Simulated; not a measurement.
# P2C2O: from a guess to a relaxed structure, part 2 of 4

Aim: relax a trial structure of P2C2O and see where it ends.

DFT PBE+D3(BJ), scalar-relativistic, plane waves, PAW. The steps go on from the part before.

## Step 4: A loose first relaxation

Input file input.yaml:

```yaml
crystal:
  lattice:
    - [3.53435145, 0.0, 0.0]
    - [-1.76717573, 3.06083815, 0.0]
    - [0.0, 0.0, 7.66536985]
  atoms:
    - { symbol: P, position: [0.33333333, 0.66666667, 0.06794622] }
    - { symbol: P, position: [0.66666667, 0.33333333, 0.93205378] }
    - { symbol: C, position: [0.33333333, 0.66666667, 0.23772774], spin: 1.0 }
    - { symbol: C, position: [0.66666667, 0.33333333, 0.76227226], spin: 1.0 }
    - { symbol: O, position: [0.0, 0.0, 0.5], spin: 1.0 }
basis:
  ecutwfc: 420
kpoints:
  mp_grid: { grid: [6, 6, 2] }
hamiltonian:
  xc: pbe
  dispersion: d3bj
scf:
  occupations: { method: gaussian, width: 0.1 }
  lower_state_search: "off"
output:
  forces: true
  stress: true
  eigenvalues: true
  populations: true
magnetization:
  spin_polarized: true
relax:
  adjacent_minimum: "off"
  f_tol: 0.04
  max_steps: 70
  cell: { stress_tol: 0.4 }
```

On the command line:

```sh
$ dft run input.yaml --threads 1 --pin off --max-ram 2560MiB --backend cpu --events-out ev --progress --plain --runs-dir out
```

The log of the run:

```text
Warning: RAYON_NUM_THREADS=1 ignored (pool sized by the plan → 1); use --threads N
Engine: dft, aarch64-unknown-linux-gnu
Pseudopotentials: kind: paw
Pseudopotential: P, paw, valence charge 5, recommended cutoff 420 eV (normal), P.paw
Pseudopotential: C, paw, valence charge 4, recommended cutoff 420 eV (normal), C.paw
Pseudopotential: O, paw, valence charge 6, recommended cutoff 420 eV (normal), O.paw
Functional definition: PBE
  parameter kappa = 0.804
  parameter beta = 0.06672455060314922
  exchange = pbe_x(kappa = kappa, mu = beta*pi^2/3)
  correlation = pbe_c(beta = beta)
Crystal: 5 atoms, lattice volume = 82.925 Å³
Basis set: ecut = 420 eV, 1591 PW (Γ), exchange–correlation on 48×48×108 points (8 copies of the dense FFT grid, shifted against one another)
Bands: 19, of which v1, the nominal top of the filled ones, is band 12 counted from 1 (11 counted from 0)
Symmetry: 12 space group operations
Space group: P-3m1 (ITA 164), of the structure as read, at distance tolerance 4.4e-5 Å
Magnetic group: BNS 164.85 (UNI 1315), of the structure as read, at distance tolerance 4.4e-5 Å
k-points: 14 of 72
Non-local potential: P, projectors of the file, l = 0: 2, l = 1: 2, l = 2: 2
Non-local potential: C, projectors of the file, l = 0: 2, l = 1: 2, l = 2: 1
Non-local potential: O, projectors of the file, l = 0: 2, l = 1: 2, l = 2: 1
PAW form: soft (Blöchl's): semilocal exchange-correlation on the pseudo side does not see the compensation charge
PAW one-centre angular grid: P, 110 points (default); XC on 64 Gauss nodes
PAW one-centre angular grid: C, 110 points (default); XC on 64 Gauss nodes
PAW one-centre angular grid: O, 110 points (default); XC on 64 Gauss nodes
Starting moments: Σ|m| = 3 μB on 3 of 5 sites
Initial wavefunctions: pseudopotential atomic-orbital guess
Functional: x = pbe(κ = 0.804, μ = 0.2195149727645171), c = pbe(β = 0.06672455060314922)
SCF iter   1: F=—  HF=-2572.934655 eV  |F-HF|=—  |Δ(HF+E_count)|=         —  Δρ=1.86e-1 (↑1.86e-1 ↓1.67e-1)  dr2=1.79e2  dr2_m=1.09e0  M=0.387 μB ∫|m|=0.573 μB  β_m=0.30  ethr=3.10e-3  ⟨swp⟩=6.9  Hψ=3482  notcnv=0
preconditioner: auto → Kerker (q_TF=auto, 2.219 Å⁻¹)  [metal: Δε(μ)=0.040 eV  Ē_g=11.445 eV  σ=0.100 eV  W_gap=0.22  n_scr=22 (ndim 8)  ℏωp=20.0 eV  f_vac=0.054  D(μ)=2.95/eV (n_scr^D=24)]
spin=Collinear: Kerker preconditioning applied to the charge; magnetization (m = ρ↑ − ρ↓) channel mixes plain (no charge-response kernel on spin).
SCF iter   2: F=—  HF=-2566.089117 eV  |F-HF|=—  |Δ(HF+E_count)|=    6.85e0  Δρ=1.37e-1 (↑9.75e-2 ↓1.37e-1)  dr2=5.32e1  dr2_m=4.90e-1  M=0.522 μB ∫|m|=0.797 μB  β_m=0.30  ethr=3.10e-3  ⟨swp⟩=3.9  Hψ=1708  notcnv=0  defer=33
SCF iter   3: F=—  HF=-2559.092313 eV  |F-HF|=—  |Δ(HF+E_count)|=    7.00e0  Δρ=5.04e-2 (↑4.17e-2 ↓5.04e-2)  dr2=9.75e0  dr2_m=7.55e-2  M=0.772 μB ∫|m|=0.931 μB  β_m=0.30  ethr=3.10e-3  ⟨swp⟩=2.9  Hψ=1272  notcnv=0  defer=46
SCF iter   4: F=—  HF=-2559.722906 eV  |F-HF|=—  |Δ(HF+E_count)|=   6.31e-1  Δρ=1.10e-1 (↑5.07e-2 ↓1.10e-1)  dr2=3.56e1  dr2_m=7.40e-1  M=1.656 μB ∫|m|=1.728 μB  β_m=0.30  ethr=3.10e-3  ⟨swp⟩=3.0  Hψ=1283  notcnv=0  defer=52
SCF iter   5: F=—  HF=-2558.341667 eV  |F-HF|=—  |Δ(HF+E_count)|=    1.38e0  Δρ=5.23e-2 (↑3.99e-2 ↓5.23e-2)  dr2=1.18e1  dr2_m=1.37e-1  M=0.486 μB ∫|m|=0.694 μB  β_m=0.30  ethr=3.10e-3  ⟨swp⟩=3.0  Hψ=1333  notcnv=0  defer=45
SCF iter   6: F=—  HF=-2557.890048 eV  |F-HF|=—  |Δ(HF+E_count)|=   4.52e-1  Δρ=5.25e-2 (↑1.46e-2 ↓5.25e-2)  dr2=2.27e0  dr2_m=7.42e-1  M=1.712 μB ∫|m|=1.786 μB  β_m=0.30  ethr=3.10e-3  ⟨swp⟩=2.8  Hψ=1028  notcnv=0  defer=42
SCF iter   7: F=—  HF=-2557.894464 eV  |F-HF|=—  |Δ(HF+E_count)|=   4.42e-3  Δρ=2.08e-2 (↑2.08e-2 ↓1.61e-2)  dr2=1.73e-1  dr2_m=2.43e-1  M=1.547 μB ∫|m|=1.634 μB  β_m=0.30  ethr=3.10e-3  ⟨swp⟩=2.2  Hψ=823  notcnv=0  defer=41
SCF iter   8: F=—  HF=-2557.976443 eV  |F-HF|=—  |Δ(HF+E_count)|=   8.20e-2  Δρ=3.57e-2 (↑1.66e-2 ↓3.57e-2)  dr2=6.57e-1  dr2_m=4.93e-1  M=1.901 μB ∫|m|=1.972 μB  β_m=0.30  ethr=7.19e-4  ⟨swp⟩=1.9  Hψ=741  notcnv=0  defer=40
SCF iter   9: F=—  HF=-2558.032589 eV  |F-HF|=—  |Δ(HF+E_count)|=   5.61e-2  Δρ=2.43e-2 (↑1.54e-2 ↓2.43e-2)  dr2=1.56e-1  dr2_m=2.94e-1  M=1.920 μB ∫|m|=2.000 μB  β_m=0.30  ethr=7.19e-4  ⟨swp⟩=1.8  Hψ=707  notcnv=0  defer=40
SCF iter  10: F=—  HF=-2558.086363 eV  |F-HF|=—  |Δ(HF+E_count)|=   5.38e-2  Δρ=2.12e-2 (↑1.28e-2 ↓2.12e-2)  dr2=1.61e-1  dr2_m=2.16e-1  M=1.989 μB ∫|m|=2.069 μB  β_m=0.30  ethr=6.49e-4  ⟨swp⟩=1.1  Hψ=611  notcnv=0  defer=40
SCF iter  11: F=—  HF=-2558.122132 eV  |F-HF|=—  |Δ(HF+E_count)|=   3.58e-2  Δρ=1.78e-2 (↑1.11e-2 ↓1.78e-2)  dr2=1.15e-1  dr2_m=1.54e-1  M=2.048 μB ∫|m|=2.135 μB  β_m=0.30  ethr=6.49e-4  ⟨swp⟩=1.0  Hψ=561  notcnv=0  defer=42
Mixer restart at iter 11: flushing history
spin-set hold released at iteration 11 (site moments contracting): the magnetisation degrees of freedom join the quasi-Newton model from the next iteration; the mixer history was flushed
SCF iter  12: F=—  HF=-2558.144503 eV  |F-HF|=—  |Δ(HF+E_count)|=   2.24e-2  Δρ=1.09e-2 (↑1.09e-2 ↓6.77e-3)  dr2=2.65e-2  dr2_m=5.35e-2  M=1.980 μB ∫|m|=2.088 μB  β_m=0.39  ethr=4.79e-4  ⟨swp⟩=1.8  Hψ=642  notcnv=0  defer=42
SCF iter  13: F=—  HF=-2558.170084 eV  |F-HF|=—  |Δ(HF+E_count)|=   2.56e-2  Δρ=1.78e-2 (↑8.35e-3 ↓1.78e-2)  dr2=2.54e-1  dr2_m=1.16e-1  M=2.219 μB ∫|m|=2.304 μB  β_m=0.10  ethr=1.10e-4  ⟨swp⟩=1.8  Hψ=816  notcnv=0  defer=42  recentre
SCF iter  14: F=—  HF=-2558.156809 eV  |F-HF|=—  |Δ(HF+E_count)|=   1.33e-2  Δρ=9.00e-3 (↑9.00e-3 ↓7.59e-3)  dr2=4.53e-3  dr2_m=5.11e-2  M=2.082 μB ∫|m|=2.185 μB  β_m=0.51  ethr=1.10e-4  ⟨swp⟩=2.0  Hψ=693  notcnv=0  defer=42
SCF iter  15: F=—  HF=-2558.206304 eV  |F-HF|=—  |Δ(HF+E_count)|=   4.95e-2  Δρ=3.77e-3 (↑3.77e-3 ↓2.68e-3)  dr2=7.70e-3  dr2_m=6.74e-3  M=2.507 μB ∫|m|=2.592 μB  β_m=0.72  ethr=1.89e-5  ⟨swp⟩=3.2  Hψ=1071  notcnv=0  defer=42
SCF iter  16: F=—  HF=-2558.220765 eV  |F-HF|=—  |Δ(HF+E_count)|=   1.45e-2  Δρ=5.15e-3 (↑1.24e-3 ↓5.15e-3)  dr2=3.61e-2  dr2_m=6.26e-3  M=2.761 μB ∫|m|=2.829 μB  β_m=0.84  ethr=1.89e-5  ⟨swp⟩=2.4  Hψ=1091  notcnv=0  defer=43  recentre
SCF iter  17: F=—  HF=-2558.220708 eV  |F-HF|=—  |Δ(HF+E_count)|=   5.67e-5  Δρ=2.08e-3 (↑1.43e-3 ↓2.08e-3)  dr2=1.89e-3  dr2_m=1.79e-3  M=2.799 μB ∫|m|=2.863 μB  β_m=0.92  ethr=1.89e-5  ⟨swp⟩=2.0  Hψ=861  notcnv=0  defer=45
SCF iter  18: F=—  HF=-2558.225272 eV  |F-HF|=—  |Δ(HF+E_count)|=   4.56e-3  Δρ=1.86e-3 (↑9.19e-4 ↓1.86e-3)  dr2=1.63e-3  dr2_m=1.28e-3  M=2.930 μB ∫|m|=2.990 μB  β_m=0.45  ethr=7.86e-6  ⟨swp⟩=2.2  Hψ=837  notcnv=0  defer=45
SCF iter  19: F=—  HF=-2558.231587 eV  |F-HF|=—  |Δ(HF+E_count)|=   6.31e-3  Δρ=1.14e-3 (↑8.34e-4 ↓1.14e-3)  dr2=1.84e-3  dr2_m=5.67e-4  M=3.171 μB ∫|m|=3.231 μB  β_m=0.98  ethr=6.80e-6  ⟨swp⟩=2.9  Hψ=946  notcnv=0  defer=45
SCF iter  20: F=—  HF=-2558.232434 eV  |F-HF|=—  |Δ(HF+E_count)|=   8.47e-4  Δρ=1.34e-3 (↑1.34e-3 ↓6.28e-4)  dr2=2.84e-3  dr2_m=5.55e-4  M=3.348 μB ∫|m|=3.418 μB  β_m=0.99  ethr=6.80e-6  ⟨swp⟩=3.1  Hψ=1139  notcnv=0  defer=48
SCF iter  21: F=—  HF=-2558.230847 eV  |F-HF|=—  |Δ(HF+E_count)|=   1.59e-3  Δρ=1.47e-3 (↑1.47e-3 ↓1.04e-3)  dr2=1.44e-3  dr2_m=8.84e-4  M=3.149 μB ∫|m|=3.209 μB  β_m=0.79  ethr=6.80e-6  ⟨swp⟩=2.6  Hψ=972  notcnv=0  defer=48
SCF iter  22: F=—  HF=-2558.232927 eV  |F-HF|=—  |Δ(HF+E_count)|=   2.08e-3  Δρ=4.11e-4 (↑4.11e-4 ↓2.20e-4)  dr2=5.40e-5  dr2_m=6.90e-5  M=3.262 μB ∫|m|=3.326 μB  β_m=0.79  ethr=6.00e-6  ⟨swp⟩=2.4  Hψ=887  notcnv=0  defer=48
SCF iter  23: F=—  HF=-2558.233165 eV  |F-HF|=—  |Δ(HF+E_count)|=   2.38e-4  Δρ=1.54e-4 (↑1.54e-4 ↓9.02e-5)  dr2=2.85e-5  dr2_m=9.30e-6  M=3.299 μB ∫|m|=3.366 μB  β_m=0.78  ethr=2.25e-7  ⟨swp⟩=3.3  Hψ=1026  notcnv=0  defer=48
SCF iter  24: F=—  HF=-2558.233172 eV  |F-HF|=—  |Δ(HF+E_count)|=   7.35e-6  Δρ=1.11e-4 (↑1.11e-4 ↓6.72e-5)  dr2=1.24e-5  dr2_m=5.26e-6  M=3.297 μB ∫|m|=3.363 μB  β_m=0.80  ethr=1.19e-7  ⟨swp⟩=1.6  Hψ=533  notcnv=0  defer=48
SCF iter  25: F=—  HF=-2558.233184 eV  |F-HF|=—  |Δ(HF+E_count)|=   1.13e-5  Δρ=1.41e-5 (↑1.41e-5 ↓8.10e-6)  dr2=8.55e-7  dr2_m=4.63e-8  M=3.290 μB ∫|m|=3.356 μB  β_m=0.89  ethr=5.15e-8  ⟨swp⟩=2.5  Hψ=859  notcnv=0  defer=48
iter 26 did not close the SCF: its close was put off for a magnetic moment that had not settled (scf_convergence_deferred on its scf_iter line)
SCF iter  26: F=-2558.233184 eV  HF=-2558.233184 eV  |F-HF|=5.93e-9  |Δ(HF+E_count)|=   2.04e-8  Δρ=1.09e-5 (↑1.09e-5 ↓9.10e-6)  dr2=7.07e-8  dr2_m=6.28e-8  M=3.290 μB ∫|m|=3.356 μB  β_m=0.94  ethr=4.17e-10  ⟨swp⟩=11.4  Hψ=3373  notcnv=0
iter 27 did not close the SCF: its close was put off for a magnetic moment that had not settled (scf_convergence_deferred on its scf_iter line)
SCF iter  27: F=-2558.233184 eV  HF=-2558.233184 eV  |F-HF|=1.64e-9  |Δ(HF+E_count)|=   6.54e-8  Δρ=6.82e-6 (↑6.82e-6 ↓6.28e-6)  dr2=2.23e-8  dr2_m=2.87e-8  M=3.289 μB ∫|m|=3.354 μB  β_m=0.84  ethr=2.94e-10  ⟨swp⟩=3.4  Hψ=2182  notcnv=0
SCF iter  28: F=-2558.233184 eV  HF=-2558.233184 eV  |F-HF|=3.09e-10  |Δ(HF+E_count)|=   4.25e-8  Δρ=2.25e-6 (↑2.25e-6 ↓2.17e-6)  dr2=3.12e-9  dr2_m=3.19e-9  M=3.289 μB ∫|m|=3.355 μB  ethr=9.31e-11  ⟨swp⟩=2.6  Hψ=1775  notcnv=0
SCF 1 converged in 28 iterations: F = -2558.233184 eV  dr2 = 3.12e-9
relax step   1: F+E_penalty+E_count = -2558.23318385 eV  Δ(F+E_penalty+E_count) = +0.000e0 eV  max|allowed force component| = 3.068e1 eV/Å  Δτ_max = 0.0000 Å  P = +53.740 GPa  Ω = 82.925 Å³  (28 SCF iters, dr2 threshold 1.00e-7 eV, accepted)
[... from here on, the SCF cycles and remarks between the steps are left out ...]
relax step   2: F+E_penalty+E_count = -2564.47214361 eV  Δ(F+E_penalty+E_count) = -6.239e0 eV  max|allowed force component| = 1.209e1 eV/Å  Δτ_max = 0.1943 Å  P = +19.351 GPa  Ω = 83.872 Å³  energy of the carried Pulay correction = -1.800e-3 eV  (25 SCF iters, dr2 threshold 5.00e-7 eV, accepted)
relax step   3: F+E_penalty+E_count = -2566.54348154 eV  Δ(F+E_penalty+E_count) = -2.071e0 eV  max|allowed force component| = 6.086e0 eV/Å  Δτ_max = 0.1946 Å  P = +3.636 GPa  Ω = 79.634 Å³  energy of the carried Pulay correction = +6.415e-3 eV  (12 SCF iters, dr2 threshold 5.00e-7 eV, accepted)
relax step   4: F+E_penalty+E_count = -2567.95813437 eV  Δ(F+E_penalty+E_count) = -1.415e0 eV  max|allowed force component| = 3.963e0 eV/Å  Δτ_max = 0.1947 Å  P = -4.321 GPa  Ω = 73.553 Å³  energy of the carried Pulay correction = +1.898e-2 eV  (14 SCF iters, dr2 threshold 5.00e-7 eV, accepted)
relax step   5: F+E_penalty+E_count = -2569.15081271 eV  Δ(F+E_penalty+E_count) = -1.193e0 eV  max|allowed force component| = 2.130e0 eV/Å  Δτ_max = 0.1979 Å  P = -5.017 GPa  Ω = 65.395 Å³  energy of the carried Pulay correction = +3.746e-2 eV  (13 SCF iters, dr2 threshold 5.00e-7 eV, accepted)
relax step   6: F+E_penalty+E_count = -2569.48350589 eV  Δ(F+E_penalty+E_count) = -3.327e-1 eV  max|allowed force component| = 7.263e-1 eV/Å  Δτ_max = 0.0615 Å  P = -3.737 GPa  Ω = 61.912 Å³  energy of the carried Pulay correction = +4.599e-2 eV  (11 SCF iters, dr2 threshold 5.00e-7 eV, accepted)
relax step   7: F+E_penalty+E_count = -2569.55711002 eV  Δ(F+E_penalty+E_count) = -7.360e-2 eV  max|allowed force component| = 1.444e-1 eV/Å  Δτ_max = 0.0451 Å  P = -0.502 GPa  Ω = 59.592 Å³  energy of the carried Pulay correction = +5.190e-2 eV  (10 SCF iters, dr2 threshold 5.00e-7 eV, accepted)
relax step   8: F+E_penalty+E_count = -2569.56160152 eV  Δ(F+E_penalty+E_count) = -4.491e-3 eV  max|allowed force component| = 2.191e-2 eV/Å  Δτ_max = 0.0182 Å  P = -0.216 GPa  Ω = 59.316 Å³  energy of the carried Pulay correction = +5.261e-2 eV  (10 SCF iters, dr2 threshold 5.00e-7 eV, accepted)
relax step   9: F+E_penalty+E_count = -2569.56200299 eV  Δ(F+E_penalty+E_count) = -4.015e-4 eV  max|allowed force component| = 1.053e-2 eV/Å  Δτ_max = 0.0054 Å  P = -0.107 GPa  Ω = 59.358 Å³  energy of the carried Pulay correction = +5.251e-2 eV  (11 SCF iters, dr2 threshold 5.00e-7 eV, accepted)
relax step  10: F+E_penalty+E_count = -2569.55123588 eV  Δ(F+E_penalty+E_count) = +1.077e-2 eV  max|allowed force component| = 8.321e-3 eV/Å  Δτ_max = 0.0000 Å  P = -0.521 GPa  Ω = 59.358 Å³  stress off target by 7.39e-1 GPa  SCF on the basis re-selected at this cell (its energy is not comparable with the rows above)  (7 SCF iters)
relax step  11: F+E_penalty+E_count = -2569.55231257 eV  Δ(F+E_penalty+E_count) = -1.077e-3 eV  max|allowed force component| = 1.429e-2 eV/Å  Δτ_max = 0.0005 Å  P = +0.031 GPa  Ω = 59.074 Å³  energy of the carried Pulay correction = +6.281e-4 eV  (11 SCF iters, dr2 threshold 5.00e-7 eV, accepted)
relax step  12: F+E_penalty+E_count = -2569.55190788 eV  Δ(F+E_penalty+E_count) = +4.047e-4 eV  max|allowed force component| = 1.437e-2 eV/Å  Δτ_max = 0.0000 Å  P = +0.018 GPa  Ω = 59.074 Å³  stress off target by 1.43e-1 GPa  SCF on the basis re-selected at this cell (its energy is not comparable with the rows above)  (6 SCF iters)
basis re-selected at this cell: Δ(F+E_penalty+E_count) = +4.047e-4 eV, ΔP = -0.013 GPa vs the last step (what re-selecting the basis moved, of the pressure what is left beyond the Pulay correction that the steps carried, after the strain that the cell walked since its last selection, with what the two solves' SCF thresholds leave and, on support functions, any second-order correction that the steps lacked; it is no measure of the basis error at this ecutwfc). This SCF's stress stands 1.43e-1 GPa from its target on what of the cell is left free (relax.cell.stress_tol is 4.00e-1 GPa) and its largest allowed force component is 1.44e-2 eV/Å (relax.f_tol is 4.00e-2 eV/Å): within both
SCF converged after 6 iterations
Magnetization: 0.0000 μB (12.0000 up, 12.0000 down)
Absolute magnetization: 0.0000 μB (∫|ρ↑−ρ↓|, with the PAW one-centre terms)
Spin contamination: 0.0000 ħ² per cell (⟨S²⟩ above its minimum at these occupations)
Per-site moments (μB) at R_I (Å): [(7.438756243346532e-9, 0.7202094774240816), (7.43875622320802e-9, 0.7202094774240818), (7.290587066417846e-7, 0.7202094774240816), (7.290587066537836e-7, 0.7202094774240818), (-8.261202457475439e-7, 0.8535462212878625)]
Free energy (F): -2569.551908 eV
Harris-Foulkes:  -2569.551908 eV  (|F-HF|=8.64e-12)
Internal energy: -2569.538631 eV  (E = F + TS)
E sigma→0 (E₀):  -2569.545269 eV
Entropy (-TS):   -0.013277 eV (-2.655 meV/atom)
Fermi energy:    7.995064 eV
--- Per-component energies (eV) ---
  E_band       = 14.777233
  E_kinetic    = 471.193276
  E_local      = -660.770127  (includes V_loc(G=0)·N_el)
  E_nonlocal   = 171.707349
  E_hartree    = 208.833213
  E_xc         = -287.938329
  E_vxc        = -328.208385  (∫ρ·V_xc dr)
  E_paw        = -1489.238773  (= ΣΔE_a)
  E_vpaw       = -56.813541  (= ΣTr[D̂ρ^β])
  E_aug_tail   = 0.002102  (compensation charges beyond the density's cutoff)
  E_ewald      = -981.950824
  E_disp       = -1.376518  (pairwise vdW)
  E_smearing   = -0.013277  (= −TS)
  E_closure    = 0.000000  (closes the sum)
  Σ components = -2569.551908   (vs F -2569.551908, Δ=0.00e0)
--- Forces (eV/Å), atoms counted from 1 ---
  atom   1  P      0.00000000     0.00000000    -0.00719280
  atom   2  P      0.00000000    -0.00000000     0.00719280
  atom   3  C     -0.00000000     0.00000000     0.01437350
  atom   4  C      0.00000000    -0.00000000    -0.01437350
  atom   5  O      0.00000000     0.00000000     0.00000000
  max |Σ_I F_I| component: 3.70e-17 eV/Å
--- Stress (GPa, compression-positive) ---
       -0.044337      -0.000000      -0.000000
       -0.000000      -0.044337       0.000000
       -0.000000       0.000000       0.143450
  P = ⅓ Tr σ = 0.0183 GPa (0.183 kbar)
--- Band table (eV; the first three rows and the last of 28) ---
  k-point 0 ↑: bands = ["-11.7830", "-8.1876", "-5.4831", "-1.9988", "2.3021", "4.0121", "4.0121", "4.8218", "6.7024", "6.7024", "6.9549", "9.1088", "9.1088", "9.3635", "9.3635", "10.5612", "11.9079", "12.4920", "12.4920"]
  k-point 1 ↑: bands = ["-11.7632", "-8.3901", "-4.7491", "-2.8984", "3.0842", "4.0029", "4.0029", "4.0828", "7.1019", "7.1019", "7.7784", "7.7784", "8.6579", "8.8678", "10.9295", "10.9295", "11.8683", "11.8932", "11.8932"]
  k-point 2 ↑: bands = ["-11.5756", "-7.7681", "-5.2078", "-2.1001", "2.4465", "2.6292", "3.6369", "4.4419", "5.8347", "6.1792", "6.2342", "8.2982", "8.3186", "9.6756", "10.1040", "10.3442", "11.3910", "13.3973", "14.0589"]
  k-point 13 ↓: bands = ["-10.7121", "-4.8433", "-4.8433", "-1.4153", "-1.4153", "0.9366", "1.8189", "1.8189", "3.3392", "5.4276", "5.4276", "5.7633", "9.4293", "9.4293", "10.4734", "11.4983", "11.9184", "11.9184", "16.4797"]
--- Relaxed structure (10 steps of the walk, 10 accepted, 2 SCFs on fresh bases) ---
  F+E_penalty+E_count = -2569.55190788 eV   max|allowed force component| = 1.437e-2 eV/Å   (the final SCF, on the basis selected at the relaxed cell)
  cell:  # Å, volume = 59.0742 Å³
    - [3.1547449234212057, 2.5767002233374543e-9, 2.4157301771056476e-17]
    - [-1.5773724639420905, 2.7320892448544076, -2.415730174827313e-17]
    - [5.239282372060344e-17, -3.02490107645807e-17, 6.853914635515722]
  atoms:
    - { symbol: P, position: [0.33333333333333315, 0.6666666666666663, 0.10199925923473771] }
    - { symbol: P, position: [0.6666666666666665, 0.33333333333333326, 0.8980007407652625] }
    - { symbol: C, position: [0.33333333333333315, 0.6666666666666663, 0.35673869827964055] }
    - { symbol: C, position: [0.6666666666666665, 0.33333333333333326, 0.6432613017203596] }
    - { symbol: O, position: [7.703719777548943e-34, 1.5407439555097887e-33, 0.5] }
--- Löwdin populations: 5 sites ---
  site symbol       q [e]    m [muB]
     0      P      4.5877    -0.0000
     1      P      4.5877    -0.0000
     2      C      4.1843     0.0000
     3      C      4.1843     0.0000
     4      O      6.1477    -0.0000
  spilling = 0.012846 (of n_electrons = 24.000000)
```

Run time: 1.8 min. Hardware: 1 thread of Arm Neoverse N1, shared host; peak memory 0.34 GiB.

Relaxation path:

```csv
step,energy from step 1 (eV/cell),largest force component (eV/Å),pressure (GPa),volume (Å³)
1,0.0000,30.6825,53.74,82.92
2,-6.2390,12.0939,19.35,83.87
3,-8.3103,6.0865,3.64,79.63
4,-9.7249,3.9633,-4.32,73.55
5,-10.9176,2.1305,-5.02,65.40
6,-11.2503,0.7263,-3.74,61.91
7,-11.3239,0.1444,-0.50,59.59
8,-11.3284,0.0219,-0.22,59.32
9,-11.3288,0.0105,-0.11,59.36
10,-11.3181,0.0083,-0.52,59.36
11,-11.3191,0.0143,0.03,59.07
12,-11.3187,0.0144,0.02,59.07
```

Step 1 is the start. Steps 10, 12 each repeat the geometry before them on a plane-wave basis chosen anew, so the energy can jump there without any move.

|  | before | after | change |
| --- | --- | --- | --- |
| a (Å) | 3.534 | 3.155 | -10.7 % |
| b (Å) | 3.534 | 3.155 | -10.7 % |
| c (Å) | 7.665 | 6.854 | -10.6 % |
| volume (Å³/atom) | 16.58 | 11.81 | -28.8 % |
| shortest distance (Å) | 1.301 | 1.746 | +34.2 % |
| space group (0.01 Å) | P-3m1 | P-3m1 | same |

Forces and stress were held to the start's 12 operations: a distortion of lower symmetry was not tested.

By site:

| atom | Löwdin electrons |
| --- | --- |
| P1 | 4.59 |
| P2 | 4.59 |
| C3 | 4.18 |
| C4 | 4.18 |
| O5 | 6.15 |

The Löwdin counts miss 0.31 of the 24 electrons, which the atomic orbitals do not span, so they are no charges.

(Part 2 of 4 ends here.)
